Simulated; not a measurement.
# ZrTa2C2: properties of a relaxed candidate, part 4 of 4

The task, for ZrTa2C2: compute bands, density of states and charges, tighten the relaxation, test it by its phonons and get its elastic tensor.

DFT PBE, scalar-relativistic, plane waves, PAW.

### 6 Elastic constants, atoms relaxed

Input file input.yaml:

```yaml
crystal:
  lattice:
    - [1.599686315, 0.9235793246, 7.6709666802]
    - [-1.599686315, 0.9235793246, 7.6709666802]
    - [0.0, -1.8471586492, 7.6709666802]
  atoms:
    - { symbol: Zr, position: [0.0, 0.0, 0.0] }
    - { symbol: Ta, position: [0.7801036584, 0.7801036584, 0.7801036584] }
    - { symbol: Ta, position: [0.2198963416, 0.2198963416, 0.2198963416] }
    - { symbol: C, position: [0.6035116548, 0.6035116548, 0.6035116548] }
    - { symbol: C, position: [0.3964883452, 0.3964883452, 0.3964883452] }
basis:
  ecutwfc: 420
kpoints:
  mp_grid: { grid: [12, 12, 12] }
hamiltonian:
  xc: pbe
scf:
  occupations: { method: fermi_dirac, width: 0.15 }
output:
  forces: true
  stress: true
  eigenvalues: true
elastic:
  mode: relaxed_ion
  amplitude: 0.005
  stencil: two_point
```

Command:

```bash
$ dft run input.yaml --threads 1 --pin off --max-ram 3072MiB --backend cpu --events-out ev --progress --plain --runs-dir out
```

Log:

```text
Warning: RAYON_NUM_THREADS=1 ignored (pool sized by the plan → 1); use --threads N
band count auto-derived: 31 (N_el = 46.0; filled up to band 23; 28 by the electrons, moments and atoms)
Engine: dft, aarch64-unknown-linux-gnu
Pseudopotentials: kind: paw
Pseudopotential: Zr, paw, valence charge 12, recommended cutoff 420 eV (normal), Zr.paw
Pseudopotential: Ta, paw, valence charge 13, recommended cutoff 420 eV (normal), Ta.paw
Pseudopotential: C, paw, valence charge 4, recommended cutoff 420 eV (normal), C.paw
Functional definition: PBE
  parameter kappa = 0.804
  parameter beta = 0.06672455060314922
  exchange = pbe_x(kappa = kappa, mu = beta*pi^2/3)
  correlation = pbe_c(beta = beta)
Crystal: 5 atoms, lattice volume = 68.000 Å³
Basis set: ecut = 420 eV, 1321 PW (Γ), exchange–correlation on 108×108×108 points (8 copies of the dense FFT grid, shifted against one another)
Bands: 31, of which v1, the nominal top of the filled ones, is band 23 counted from 1 (22 counted from 0)
Symmetry: 12 space group operations
Space group: R-3m (ITA 166), of the structure as read, at distance tolerance 4.1e-5 Å
k-points: 189 of 1728
Non-local potential: Zr, projectors of the file, l = 0: 3, l = 1: 2, l = 2: 2, l = 3: 2
Non-local potential: Ta, projectors of the file, l = 0: 3, l = 1: 2, l = 2: 2, l = 3: 1
Non-local potential: C, projectors of the file, l = 0: 2, l = 1: 2, l = 2: 1
PAW form: soft (Blöchl's): semilocal exchange-correlation on the pseudo side does not see the compensation charge
PAW one-centre angular grid: Zr, 590 points (default); XC on 64 Gauss nodes
PAW one-centre angular grid: Ta, 590 points (default); XC on 64 Gauss nodes
PAW one-centre angular grid: C, 110 points (default); XC on 64 Gauss nodes
Initial density: superposition of atomic densities (neutral atoms: chi_scale 0, normalization atom), corrected by the library's trained network
Initial wavefunctions: pseudopotential atomic-orbital guess
Functional: x = pbe(κ = 0.804, μ = 0.2195149727645171), c = pbe(β = 0.06672455060314922)
SCF iter   1: F=—  HF=-24553.913225 eV  |F-HF|=—  |Δ(HF+E_count)|=         —  Δρ=6.22e-3  dr2=3.79e-2  ethr=1.77e-3  ⟨swp⟩=5.0  Hψ=24300  notcnv=0
preconditioner: auto → Kerker (q_TF=auto, 2.556 Å⁻¹)  [metal: Δε(μ)=0.026 eV  Ē_g=7.606 eV  σ=0.150 eV  W_gap=0.04  n_scr=24 (ndim 8)  ℏωp=21.1 eV  f_vac=0.000  D(μ)=1.21/eV (n_scr^D=4)]
SCF iter   2: F=—  HF=-24553.907684 eV  |F-HF|=—  |Δ(HF+E_count)|=   5.54e-3  Δρ=3.45e-3  dr2=1.01e-2  ethr=8.23e-5  ⟨swp⟩=1.0  Hψ=7372  notcnv=0
SCF iter   3: F=—  HF=-24553.905492 eV  |F-HF|=—  |Δ(HF+E_count)|=   2.19e-3  Δρ=8.29e-4  dr2=6.96e-4  ethr=2.20e-5  ⟨swp⟩=2.2  Hψ=6924  notcnv=0
SCF iter   4: F=—  HF=-24553.905340 eV  |F-HF|=—  |Δ(HF+E_count)|=   1.52e-4  Δρ=2.38e-4  dr2=6.81e-5  ethr=1.51e-6  ⟨swp⟩=2.0  Hψ=7939  notcnv=0
SCF iter   5: F=—  HF=-24553.905313 eV  |F-HF|=—  |Δ(HF+E_count)|=   2.66e-5  Δρ=4.90e-5  dr2=1.76e-6  ethr=1.48e-7  ⟨swp⟩=2.0  Hψ=7905  notcnv=0
SCF iter   6: F=—  HF=-24553.905294 eV  |F-HF|=—  |Δ(HF+E_count)|=   1.93e-5  Δρ=9.53e-6  dr2=6.28e-8  ethr=3.82e-9  ⟨swp⟩=2.4  Hψ=9904  notcnv=0
SCF iter   7: F=—  HF=-24553.905294 eV  |F-HF|=—  |Δ(HF+E_count)|=   2.96e-9  Δρ=1.77e-6  dr2=4.13e-9  ethr=1.36e-10  ⟨swp⟩=2.0  Hψ=7937  notcnv=0
SCF iter   8: F=—  HF=-24553.905294 eV  |F-HF|=—  |Δ(HF+E_count)|=  3.13e-10  Δρ=3.80e-7  dr2=9.99e-11  ethr=8.99e-12  ⟨swp⟩=2.1  Hψ=7578  notcnv=0
SCF iter   9: F=—  HF=-24553.905294 eV  |F-HF|=—  |Δ(HF+E_count)|=  3.64e-12  Δρ=7.50e-8  dr2=1.02e-11  ethr=2.17e-13 (applied; sched 1.00e-12)  ⟨swp⟩=2.0  Hψ=9559  notcnv=0
SCF iter  10: F=—  HF=-24553.905294 eV  |F-HF|=—  |Δ(HF+E_count)|=  3.64e-12  Δρ=1.91e-8  dr2=3.15e-13  ethr=2.23e-14 (applied; sched 1.00e-12)  ⟨swp⟩=2.1  Hψ=7209  notcnv=0
SCF iter  11: F=-24553.905294 eV  HF=-24553.905294 eV  |F-HF|=1.46e-11  |Δ(HF+E_count)|=  7.28e-12  Δρ=3.79e-9  dr2=1.15e-14  ethr=1.00e-12  ⟨swp⟩=4.2  Hψ=17664  notcnv=0
SCF 1 converged in 11 iterations: F = -24553.905294 eV  dr2 = 1.15e-14
relax step   1: F+E_penalty+E_count = -24553.90529381 eV  Δ(F+E_penalty+E_count) = +0.000e0 eV  max|allowed force component| = 1.029e-4 eV/Å  Δτ_max = 0.0000 Å  (11 SCF iters, accepted)
Initial density: handed on by an earlier stage of this run
Initial wavefunctions: pseudopotential atomic-orbital guess (no wavefunctions were taken with the density)
iter 1 solved again at ethr=1.57e-8 eV; its pass at ethr=3.10e-3 eV (dr2=7.24e-6 eV) is discarded
SCF iter   1: F=—  HF=-24553.905329 eV  |F-HF|=—  |Δ(HF+E_count)|=         —  Δρ=8.34e-6  dr2=1.28e-7  ethr=1.57e-8  ⟨swp⟩=3.6  Hψ=40941  notcnv=0
preconditioner: auto → Kerker (q_TF=auto, 2.556 Å⁻¹)  [metal: Δε(μ)=0.023 eV  Ē_g=7.601 eV  σ=0.150 eV  W_gap=0.04  n_scr=24 (ndim 8)  ℏωp=21.1 eV  f_vac=0.000  D(μ)=1.23/eV (n_scr^D=4)]
SCF iter   2: F=—  HF=-24553.905294 eV  |F-HF|=—  |Δ(HF+E_count)|=   3.51e-5  Δρ=4.49e-6  dr2=4.39e-8  ethr=2.78e-10  ⟨swp⟩=2.2  Hψ=7552  notcnv=0
SCF iter   3: F=—  HF=-24553.905294 eV  |F-HF|=—  |Δ(HF+E_count)|=   1.23e-8  Δρ=7.83e-7  dr2=1.41e-9  ethr=9.55e-11  ⟨swp⟩=2.1  Hψ=8553  notcnv=0
SCF iter   4: F=—  HF=-24553.905294 eV  |F-HF|=—  |Δ(HF+E_count)|=  2.69e-10  Δρ=3.15e-7  dr2=1.18e-10  ethr=3.06e-12  ⟨swp⟩=2.1  Hψ=7713  notcnv=0
SCF iter   5: F=—  HF=-24553.905294 eV  |F-HF|=—  |Δ(HF+E_count)|=  2.55e-11  Δρ=7.53e-8  dr2=7.65e-12  ethr=2.57e-13 (applied; sched 1.00e-12)  ⟨swp⟩=2.0  Hψ=7844  notcnv=0
SCF iter   6: F=—  HF=-24553.905294 eV  |F-HF|=—  |Δ(HF+E_count)|=  2.55e-11  Δρ=1.85e-8  dr2=2.77e-13  ethr=1.66e-14 (applied; sched 1.00e-12)  ⟨swp⟩=2.1  Hψ=7620  notcnv=0
SCF iter   7: F=-24553.905294 eV  HF=-24553.905294 eV  |F-HF|=7.28e-12  |Δ(HF+E_count)|=  3.64e-11  Δρ=4.24e-9  dr2=1.67e-14  ethr=1.00e-12  ⟨swp⟩=4.0  Hψ=17817  notcnv=0
SCF 2 converged in 7 iterations: F = -24553.905294 eV  dr2 = 1.67e-14
relax step   2: F+E_penalty+E_count = -24553.90529381 eV  Δ(F+E_penalty+E_count) = -7.713e-10 eV  max|allowed force component| = 1.548e-5 eV/Å  Δτ_max = 0.0000 Å  (7 SCF iters, accepted)
iter 1 solved again at ethr=1.83e-8 eV; its pass at ethr=3.10e-3 eV (dr2=8.43e-6 eV) is discarded
SCF iter   1: F=—  HF=-24553.905326 eV  |F-HF|=—  |Δ(HF+E_count)|=         —  Δρ=4.88e-7  dr2=1.36e-10  ethr=1.83e-8  ⟨swp⟩=3.5  Hψ=40645  notcnv=0
eigensolver tolerance schedule: the retry pair's looser diagonalisation over-reported the residual by 62127.35 of it (diagonalisation noise at 0.58 of the residual, at the tolerance the schedule requests for it); recorded, not acted on — ethr = c·dr2/N_el stays at c = 1.0e-1
SCF iter   2: F=—  HF=-24553.905294 eV  |F-HF|=—  |Δ(HF+E_count)|=   3.24e-5  Δρ=2.51e-7  dr2=4.96e-11  ethr=2.95e-13 (applied; sched 1.00e-12)  ⟨swp⟩=4.0  Hψ=15503  notcnv=0
SCF iter   3: F=—  HF=-24553.905294 eV  |F-HF|=—  |Δ(HF+E_count)|=  3.64e-12  Δρ=1.54e-7  dr2=1.51e-11  ethr=1.08e-13 (applied; sched 1.00e-12)  ⟨swp⟩=1.7  Hψ=6117  notcnv=0
SCF iter   4: F=—  HF=-24553.905294 eV  |F-HF|=—  |Δ(HF+E_count)|=  3.64e-12  Δρ=9.91e-8  dr2=5.74e-12  ethr=3.27e-14 (applied; sched 1.00e-12)  ⟨swp⟩=1.3  Hψ=5941  notcnv=0
SCF iter   5: F=—  HF=-24553.905294 eV  |F-HF|=—  |Δ(HF+E_count)|=    0.00e0  Δρ=6.10e-8  dr2=1.97e-12  ethr=1.25e-14 (applied; sched 1.00e-12)  ⟨swp⟩=1.4  Hψ=5948  notcnv=0
SCF iter   6: F=—  HF=-24553.905294 eV  |F-HF|=—  |Δ(HF+E_count)|=  3.64e-12  Δρ=5.16e-8  dr2=1.58e-12  ethr=4.28e-15 (applied; sched 1.00e-12)  ⟨swp⟩=1.0  Hψ=5859  notcnv=0
SCF iter   7: F=—  HF=-24553.905294 eV  |F-HF|=—  |Δ(HF+E_count)|=  1.09e-11  Δρ=4.82e-8  dr2=1.32e-12  ethr=3.44e-15 (applied; sched 1.00e-12)  ⟨swp⟩=1.0  Hψ=5859  notcnv=0
SCF iter   8: F=—  HF=-24553.905294 eV  |F-HF|=—  |Δ(HF+E_count)|=  1.82e-11  Δρ=2.27e-8  dr2=3.08e-13  ethr=2.86e-15 (applied; sched 1.00e-12)  ⟨swp⟩=1.5  Hψ=6068  notcnv=0
SCF iter   9: F=-24553.905294 eV  HF=-24553.905294 eV  |F-HF|=0.00e0  |Δ(HF+E_count)|=    0.00e0  Δρ=7.34e-9  dr2=3.79e-14  ethr=1.00e-12  ⟨swp⟩=2.9  Hψ=19229  notcnv=0
SCF 3 converged in 9 iterations: F = -24553.905294 eV  dr2 = 3.79e-14
Crystal: 5 atoms, lattice volume = 67.660 Å³
Symmetry: 4 space group operations
k-points: 476 of 1728
iter 1 solved again at ethr=6.09e-5 eV; its pass at ethr=3.10e-3 eV (dr2=2.80e-2 eV) is discarded
SCF iter   1: F=—  HF=-24553.915642 eV  |F-HF|=—  |Δ(HF+E_count)|=         —  Δρ=7.21e-3  dr2=2.80e-2  ethr=6.09e-5  ⟨swp⟩=1.2  Hψ=78240  notcnv=0
preconditioner: auto → Kerker (q_TF=auto, 2.558 Å⁻¹)  [metal: Δε(μ)=0.010 eV  Ē_g=7.659 eV  σ=0.150 eV  W_gap=0.02  n_scr=24 (ndim 8)  ℏωp=21.2 eV  f_vac=0.000  D(μ)=1.22/eV (n_scr^D=4)]
SCF iter   2: F=—  HF=-24553.906469 eV  |F-HF|=—  |Δ(HF+E_count)|=   9.17e-3  Δρ=3.81e-3  dr2=7.88e-3  ethr=6.09e-5  ⟨swp⟩=2.0  Hψ=24547  notcnv=0
SCF iter   3: F=—  HF=-24553.902853 eV  |F-HF|=—  |Δ(HF+E_count)|=   3.62e-3  Δρ=3.77e-4  dr2=9.93e-5  ethr=1.71e-5  ⟨swp⟩=2.0  Hψ=24785  notcnv=0
SCF iter   4: F=—  HF=-24553.902823 eV  |F-HF|=—  |Δ(HF+E_count)|=   2.97e-5  Δρ=1.37e-4  dr2=1.07e-5  ethr=2.16e-7  ⟨swp⟩=2.0  Hψ=20028  notcnv=0
SCF iter   5: F=—  HF=-24553.902818 eV  |F-HF|=—  |Δ(HF+E_count)|=   5.09e-6  Δρ=2.66e-5  dr2=4.99e-7  ethr=2.33e-8  ⟨swp⟩=2.2  Hψ=20414  notcnv=0
SCF iter   6: F=—  HF=-24553.902799 eV  |F-HF|=—  |Δ(HF+E_count)|=   1.96e-5  Δρ=5.92e-6  dr2=2.47e-8  ethr=1.09e-9  ⟨swp⟩=2.1  Hψ=19913  notcnv=0
SCF iter   7: F=—  HF=-24553.902799 eV  |F-HF|=—  |Δ(HF+E_count)|=  3.97e-10  Δρ=1.24e-6  dr2=1.08e-9  ethr=5.36e-11  ⟨swp⟩=2.2  Hψ=21551  notcnv=0
SCF iter   8: F=—  HF=-24553.902799 eV  |F-HF|=—  |Δ(HF+E_count)|=  1.09e-11  Δρ=2.06e-7  dr2=5.65e-11  ethr=2.35e-12  ⟨swp⟩=2.0  Hψ=22300  notcnv=0
SCF iter   9: F=—  HF=-24553.902799 eV  |F-HF|=—  |Δ(HF+E_count)|=  3.64e-12  Δρ=5.15e-8  dr2=4.28e-12  ethr=1.23e-13 (applied; sched 1.00e-12)  ⟨swp⟩=2.0  Hψ=19640  notcnv=0
SCF iter  10: F=-24553.902799 eV  HF=-24553.902799 eV  |F-HF|=3.64e-12  |Δ(HF+E_count)|=  7.28e-12  Δρ=9.18e-9  dr2=6.47e-14  ethr=1.00e-12  ⟨swp⟩=3.4  Hψ=57464  notcnv=0
SCF 4 converged in 10 iterations: F = -24553.902799 eV  dr2 = 6.47e-14
relax step   1: F+E_penalty+E_count = -24553.90279860 eV  Δ(F+E_penalty+E_count) = +0.000e0 eV  max|allowed force component| = 4.288e-2 eV/Å  Δτ_max = 0.0000 Å  (10 SCF iters, accepted)
[... from here on, the SCF cycles and remarks between the steps are left out ...]
relax step   2: F+E_penalty+E_count = -24553.90218148 eV  Δ(F+E_penalty+E_count) = +6.171e-4 eV  max|allowed force component| = 9.274e-2 eV/Å  Δτ_max = 0.0072 Å  (10 SCF iters, rejected (line search))
relax step   3: F+E_penalty+E_count = -24553.90289304 eV  Δ(F+E_penalty+E_count) = -9.443e-5 eV  max|allowed force component| = 3.041e-3 eV/Å  Δτ_max = 0.0020 Å  (10 SCF iters, accepted)
relax step   4: F+E_penalty+E_count = -24553.90289383 eV  Δ(F+E_penalty+E_count) = -7.962e-7 eV  max|allowed force component| = 3.816e-4 eV/Å  Δτ_max = 0.0002 Å  (7 SCF iters, accepted)
relax step   5: F+E_penalty+E_count = -24553.90289388 eV  Δ(F+E_penalty+E_count) = -5.006e-8 eV  max|allowed force component| = 1.807e-5 eV/Å  Δτ_max = 0.0001 Å  (6 SCF iters, accepted)
relax step   1: F+E_penalty+E_count = -24553.90287042 eV  Δ(F+E_penalty+E_count) = +0.000e0 eV  max|allowed force component| = 4.191e-2 eV/Å  Δτ_max = 0.0000 Å  (11 SCF iters, accepted)
relax step   2: F+E_penalty+E_count = -24553.90296427 eV  Δ(F+E_penalty+E_count) = -9.386e-5 eV  max|allowed force component| = 1.588e-3 eV/Å  Δτ_max = 0.0019 Å  (9 SCF iters, accepted)
relax step   3: F+E_penalty+E_count = -24553.90296447 eV  Δ(F+E_penalty+E_count) = -1.935e-7 eV  max|allowed force component| = 3.304e-5 eV/Å  Δτ_max = 0.0001 Å  (7 SCF iters, accepted)
relax step   1: F+E_penalty+E_count = -24553.90276343 eV  Δ(F+E_penalty+E_count) = +0.000e0 eV  max|allowed force component| = 3.060e-2 eV/Å  Δτ_max = 0.0000 Å  (11 SCF iters, accepted)
relax step   2: F+E_penalty+E_count = -24553.90245118 eV  Δ(F+E_penalty+E_count) = +3.123e-4 eV  max|allowed force component| = 6.603e-2 eV/Å  Δτ_max = 0.0051 Å  (10 SCF iters, rejected (line search))
relax step   3: F+E_penalty+E_count = -24553.90280825 eV  Δ(F+E_penalty+E_count) = -4.481e-5 eV  max|allowed force component| = 7.021e-4 eV/Å  Δτ_max = 0.0013 Å  (10 SCF iters, accepted)
relax step   4: F+E_penalty+E_count = -24553.90280828 eV  Δ(F+E_penalty+E_count) = -3.049e-8 eV  max|allowed force component| = 1.026e-5 eV/Å  Δτ_max = 0.0000 Å  (7 SCF iters, accepted)
relax step   1: F+E_penalty+E_count = -24553.90280839 eV  Δ(F+E_penalty+E_count) = +0.000e0 eV  max|allowed force component| = 3.254e-2 eV/Å  Δτ_max = 0.0000 Å  (11 SCF iters, accepted)
relax step   2: F+E_penalty+E_count = -24553.90286152 eV  Δ(F+E_penalty+E_count) = -5.313e-5 eV  max|allowed force component| = 1.465e-3 eV/Å  Δτ_max = 0.0014 Å  (9 SCF iters, accepted)
relax step   3: F+E_penalty+E_count = -24553.90286162 eV  Δ(F+E_penalty+E_count) = -1.044e-7 eV  max|allowed force component| = 1.033e-5 eV/Å  Δτ_max = 0.0001 Å  (7 SCF iters, accepted)
relax step   1: F+E_penalty+E_count = -24553.90437091 eV  Δ(F+E_penalty+E_count) = +0.000e0 eV  max|allowed force component| = 3.338e-2 eV/Å  Δτ_max = 0.0000 Å  (10 SCF iters, accepted)
relax step   2: F+E_penalty+E_count = -24553.90425006 eV  Δ(F+E_penalty+E_count) = +1.209e-4 eV  max|allowed force component| = 4.358e-2 eV/Å  Δτ_max = 0.0097 Å  (9 SCF iters, rejected (line search))
relax step   3: F+E_penalty+E_count = -24553.90452459 eV  Δ(F+E_penalty+E_count) = -1.537e-4 eV  max|allowed force component| = 7.283e-3 eV/Å  Δτ_max = 0.0046 Å  (9 SCF iters, accepted)
relax step   4: F+E_penalty+E_count = -24553.90452900 eV  Δ(F+E_penalty+E_count) = -4.412e-6 eV  max|allowed force component| = 3.521e-4 eV/Å  Δτ_max = 0.0004 Å  (7 SCF iters, accepted)
SCF iter   1: F=—  HF=-24553.904542 eV  |F-HF|=—  |Δ(HF+E_count)|=         —  Δρ=5.44e-6  dr2=5.35e-8  ethr=4.48e-10  ⟨swp⟩=8.8  Hψ=77656  notcnv=0
SCF iter   2: F=—  HF=-24553.904529 eV  |F-HF|=—  |Δ(HF+E_count)|=   1.27e-5  Δρ=2.71e-6  dr2=1.22e-8  ethr=1.16e-10  ⟨swp⟩=1.1  Hψ=18605  notcnv=0
SCF iter   3: F=—  HF=-24553.904529 eV  |F-HF|=—  |Δ(HF+E_count)|=   1.59e-9  Δρ=7.17e-7  dr2=8.31e-10  ethr=2.66e-11  ⟨swp⟩=1.3  Hψ=15099  notcnv=0
SCF iter   4: F=—  HF=-24553.904529 eV  |F-HF|=—  |Δ(HF+E_count)|=  1.38e-10  Δρ=2.26e-7  dr2=6.76e-11  ethr=1.81e-12  ⟨swp⟩=2.0  Hψ=17811  notcnv=0
SCF iter   5: F=—  HF=-24553.904529 eV  |F-HF|=—  |Δ(HF+E_count)|=  7.28e-12  Δρ=6.40e-8  dr2=4.15e-12  ethr=1.47e-13 (applied; sched 1.00e-12)  ⟨swp⟩=2.1  Hψ=19440  notcnv=0
SCF iter   6: F=—  HF=-24553.904529 eV  |F-HF|=—  |Δ(HF+E_count)|=  7.28e-12  Δρ=1.26e-8  dr2=3.20e-13  ethr=9.03e-15 (applied; sched 1.00e-12)  ⟨swp⟩=2.0  Hψ=19154  notcnv=0
SCF iter   7: F=-24553.904529 eV  HF=-24553.904529 eV  |F-HF|=3.64e-12  |Δ(HF+E_count)|=  7.28e-12  Δρ=3.12e-9  dr2=7.25e-15  ethr=1.00e-12  ⟨swp⟩=4.0  Hψ=44005  notcnv=0
SCF 27 converged in 7 iterations: F = -24553.904529 eV  dr2 = 7.25e-15
relax step   5: F+E_penalty+E_count = -24553.90452903 eV  Δ(F+E_penalty+E_count) = -2.704e-8 eV  max|allowed force component| = 1.490e-4 eV/Å  Δτ_max = 0.0000 Å  (7 SCF iters, accepted)
SCF iter   1: F=—  HF=-24553.904542 eV  |F-HF|=—  |Δ(HF+E_count)|=         —  Δρ=1.13e-6  dr2=3.31e-9  ethr=3.80e-11  ⟨swp⟩=8.8  Hψ=74748  notcnv=0
Step cancelled. What follows is not a result of the run: it is the report of the last solve that finished, which converged after 7 SCF iterations.
Free energy (F): -24553.904529 eV
Harris-Foulkes:  -24553.904529 eV  (|F-HF|=3.64e-12)
Internal energy: -24553.807938 eV  (E = F + TS)
E sigma→0 (E₀):  -24553.856233 eV
Entropy (-TS):   -0.096591 eV (-19.318 meV/atom)
Fermi energy:    17.093000 eV
--- Per-component energies (eV) ---
  E_band       = -254.528093
  E_kinetic    = 1243.215808
  E_local      = -1808.518311  (includes V_loc(G=0)·N_el)
  E_nonlocal   = 159.089981
  E_hartree    = 595.679387
  E_xc         = -697.434548
  E_vxc        = -721.808043  (∫ρ·V_xc dr)
  E_paw        = -19944.141339  (= ΣΔE_a)
  E_vpaw       = -317.866604  (= ΣTr[D̂ρ^β])
  E_aug_tail   = 0.000302  (compensation charges beyond the density's cutoff)
  E_ewald      = -4101.699218
  E_smearing   = -0.096591  (= −TS)
  E_closure    = 0.000000  (closes the sum)
  Σ components = -24553.904529   (vs F -24553.904529, Δ=0.00e0)
--- Forces (eV/Å), atoms counted from 1 ---
  atom   1  Zr     0.00000000     0.00000000     0.00000000
  atom   2  Ta     0.00000000    -0.00000651     0.00014897
  atom   3  Ta     0.00000000     0.00000651    -0.00014897
  atom   4  C      0.00000000    -0.00000435    -0.00003329
  atom   5  C      0.00000000     0.00000435     0.00003329
  max |Σ_I F_I| component: 8.47e-22 eV/Å
End of that report.
Error: SIGTERM received: cancelled by the caller after 1 completed SCF iterations
```

Run time: 13 min. Hardware: 1 thread of Arm Neoverse V2, shared host.

It was stopped at the time limit.

### 7 What came out

The summary covers parts 1 to 4.

```
                 quantity                          value
                      gap                   none (metal)
states at the Fermi level           1.08 per eV per cell
            Bader charges  Zr +1.77, Ta +1.03, C -1.91 e
```

In words: It comes out metallic. Of the projected weight within 0.25 eV of the Fermi level, the largest part is Ta 5d (59 %) and Zr 4d (22 %). Bader charges go up to 1.9 e. These runs have no spin-orbit coupling; with Ta it would split and shift bands.
